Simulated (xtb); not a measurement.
# GFN2-xTB run of C4H11Si (SMILES CC(C)(C)[SiH2])

Aim: the electronic atomisation energy of C4H11Si at GFN2-xTB, from 4 runs. 

The calculation is run with xtb 6.7.1.

9 further runs of the same task are left out: 9 set aside as unsound or not needed.

### Step 1. Starting point

C4H11Si has 16 atoms, charge 0, and is taken as a doublet. As SMILES, `CC(C)(C)[SiH2]`. The shape is that of a GFN2-xTB optimisation. This is one conformer, not always the lowest.

Bond lengths: C1–C2 1.531 Å, C2–C3 1.528 Å, C2–C4 1.529 Å, C2–Si5 1.914 Å, C1–H6 1.089 Å, C1–H7 1.091 Å, C1–H8 1.089 Å, C3–H9 1.089 Å, C3–H10 1.089 Å, C3–H11 1.091 Å, C4–H12 1.089 Å, C4–H13 1.089 Å, C4–H14 1.091 Å, Si5–H15 1.460 Å, Si5–H16 1.460 Å. Some angles: C1–C2–C3 108.8°, C1–C2–C4 108.8°, C1–C2–Si5 108.9°, C3–C2–C4 109.2°, C3–C2–Si5 110.5°, C4–C2–Si5 110.5°, C2–C1–H6 111.0°, C2–C1–H7 110.5°, C2–C1–H8 111.0°, C2–C3–H9 111.0°.

### Step 2. Energy and gradient at GFN2-xTB

start.xyz

```xyz
16

C     -0.67798000     0.57421000    -1.12990000
C      0.03716000    -0.03296000     0.08024000
C      1.50191000     0.40294000     0.05780000
C     -0.03602000    -1.55719000    -0.01700000
Si    -0.81986000     0.57991000     1.67797000
H     -0.62921000     1.66173000    -1.10572000
H     -0.21329000     0.23602000    -2.05701000
H     -1.72608000     0.28031000    -1.15220000
H      2.05217000    -0.03722000     0.88768000
H      1.58744000     1.48619000     0.12955000
H      1.97960000     0.08835000    -0.87101000
H     -1.06986000    -1.89845000    -0.00972000
H      0.48307000    -2.02591000     0.81722000
H      0.42634000    -1.90342000    -0.94216000
H     -0.69247000     2.02327000     1.85750000
H     -2.20291000     0.12219000     1.77675000
```

The run is started by

```
$ xtb start.xyz --gfn 2 -u 1 --grad | tee out.txt
```

The program printed:

```text
* xtb version 6.7.1
[...]
          :  # basis functions                  37          :
[...]
          :  # electrons                        31          :
[...]
          :  Hamiltonian                  GFN2-xTB          :
[...]
          :  net charge                          0          :
          :  unpaired electrons                  1          :
[...]
   *** convergence criteria satisfied after 11 iterations ***
[...]
         ::                     SUMMARY                     ::
         :::::::::::::::::::::::::::::::::::::::::::::::::::::
         :: total energy             -15.838823905658 Eh    ::
         :: gradient norm              0.000553392538 Eh/a0 ::
         :: HOMO-LUMO gap              3.107245063348 eV    ::
         ::.................................................::
         :: SCC energy               -16.062107119756 Eh    ::
         :: -> isotropic ES            0.010147367275 Eh    ::
         :: -> anisotropic ES          0.004597894213 Eh    ::
         :: -> anisotropic XC          0.008943444828 Eh    ::
         :: -> dispersion             -0.010963859371 Eh    ::
         :: repulsion energy           0.223283214099 Eh    ::
         :: add. restraining           0.000000000000 Eh    ::
         :: total charge               0.000000000000 e     ::
         :::::::::::::::::::::::::::::::::::::::::::::::::::::
[...]
        16        1.0000           -0.2759460              -7.5089 (HOMO)
        17                         -0.1617569              -4.4016 (LUMO)
[...]
     #   Z          covCN         q      C6AA      α(0)
     1   6 C        3.784    -0.098    22.395     6.741
     2   6 C        3.796    -0.065    21.759     6.642
     3   6 C        3.778    -0.103    22.484     6.756
     4   6 C        3.778    -0.103    22.487     6.756
     5  14 Si       2.777     0.333   181.990    29.621
     6   1 H        0.925     0.017     2.783     2.609
     7   1 H        0.924     0.027     2.629     2.536
     8   1 H        0.925     0.017     2.784     2.609
     9   1 H        0.925     0.024     2.680     2.560
    10   1 H        0.925     0.021     2.717     2.578
    11   1 H        0.924     0.027     2.630     2.536
    12   1 H        0.925     0.021     2.714     2.576
    13   1 H        0.925     0.023     2.681     2.561
    14   1 H        0.924     0.027     2.630     2.536
[...]
          | TOTAL ENERGY              -15.838823905658 Eh   |
          | GRADIENT NORM               0.000553392538 Eh/α |
          | HOMO-LUMO GAP               3.107245063348 eV   |
           -------------------------------------------------
[...]
```

Standard error:

```text
normal termination of xtb
```

It took 0.029 s on 1 thread of Intel Xeon 6975P-C (Granite Rapids), shared host.

### Step 3. The C atom: a single-point energy at GFN2-xTB

input.inp

```
$chrg 0
$spin 2
$end
```

in.coord

```
$coord angs
     0.0000000     0.0000000     0.0000000  C
$end
```

Run the same way, it converges to -1.79330 Eh (log not shown).

### Step 4. The H atom: the energy at GFN2-xTB

in.coord

```
$coord angs
     0.0000000     0.0000000     0.0000000  H
$end
```

Run the same way, it converges to -0.39348 Eh (log not shown).

### Step 5. The Si atom: the energy at GFN2-xTB

start.xyz

```xyz
1
Si
Si     0.000000     0.000000     0.000000
```

Run the same way, it converges to -1.56961 Eh (log not shown).

### Step 6. Outcome

At GFN2-xTB:

```
                                quantity          value
                  molecule: total energy   -15.83882 Eh
                 molecule: dipole moment         0.27 D
   molecule: HOMO energy (partly filled)       -7.51 eV
                   molecule: LUMO energy       -4.40 eV
             molecule: dispersion energy  -28.79 kJ/mol
      molecule: largest force on an atom     0.017 eV/Å
molecule: mean polarisability (D4 model)     86.6 bohr³
                    C atom: total energy    -1.79330 Eh
                   C atom: dipole moment         0.00 D
     C atom: HOMO energy (partly filled)      -12.88 eV
                     C atom: LUMO energy      -12.88 eV
  C atom: mean polarisability (D4 model)     12.3 bohr³
                    H atom: total energy    -0.39348 Eh
                   H atom: dipole moment         0.00 D
     H atom: HOMO energy (partly filled)      -10.71 eV
  H atom: mean polarisability (D4 model)      5.0 bohr³
                   Si atom: total energy    -1.56961 Eh
                  Si atom: dipole moment         0.00 D
    Si atom: HOMO energy (partly filled)       -4.84 eV
                    Si atom: LUMO energy       -4.84 eV
 Si atom: mean polarisability (D4 model)     38.9 bohr³
           electronic atomisation energy      75.313 eV
```

The method runs without spin polarisation, so open shells lack the exchange term that lowers high spin: such energies come out too high. Taking the molecule apart into free atoms costs 75.31 eV (1737 kcal/mol), before zero-point energy and without spin-orbit coupling. Tight-binding and semi-empirical models aren't fitted to free atoms, so this value can be far from the true one. Mulliken charges (molecule) run from -0.10 on C4 to +0.33 on Si5.
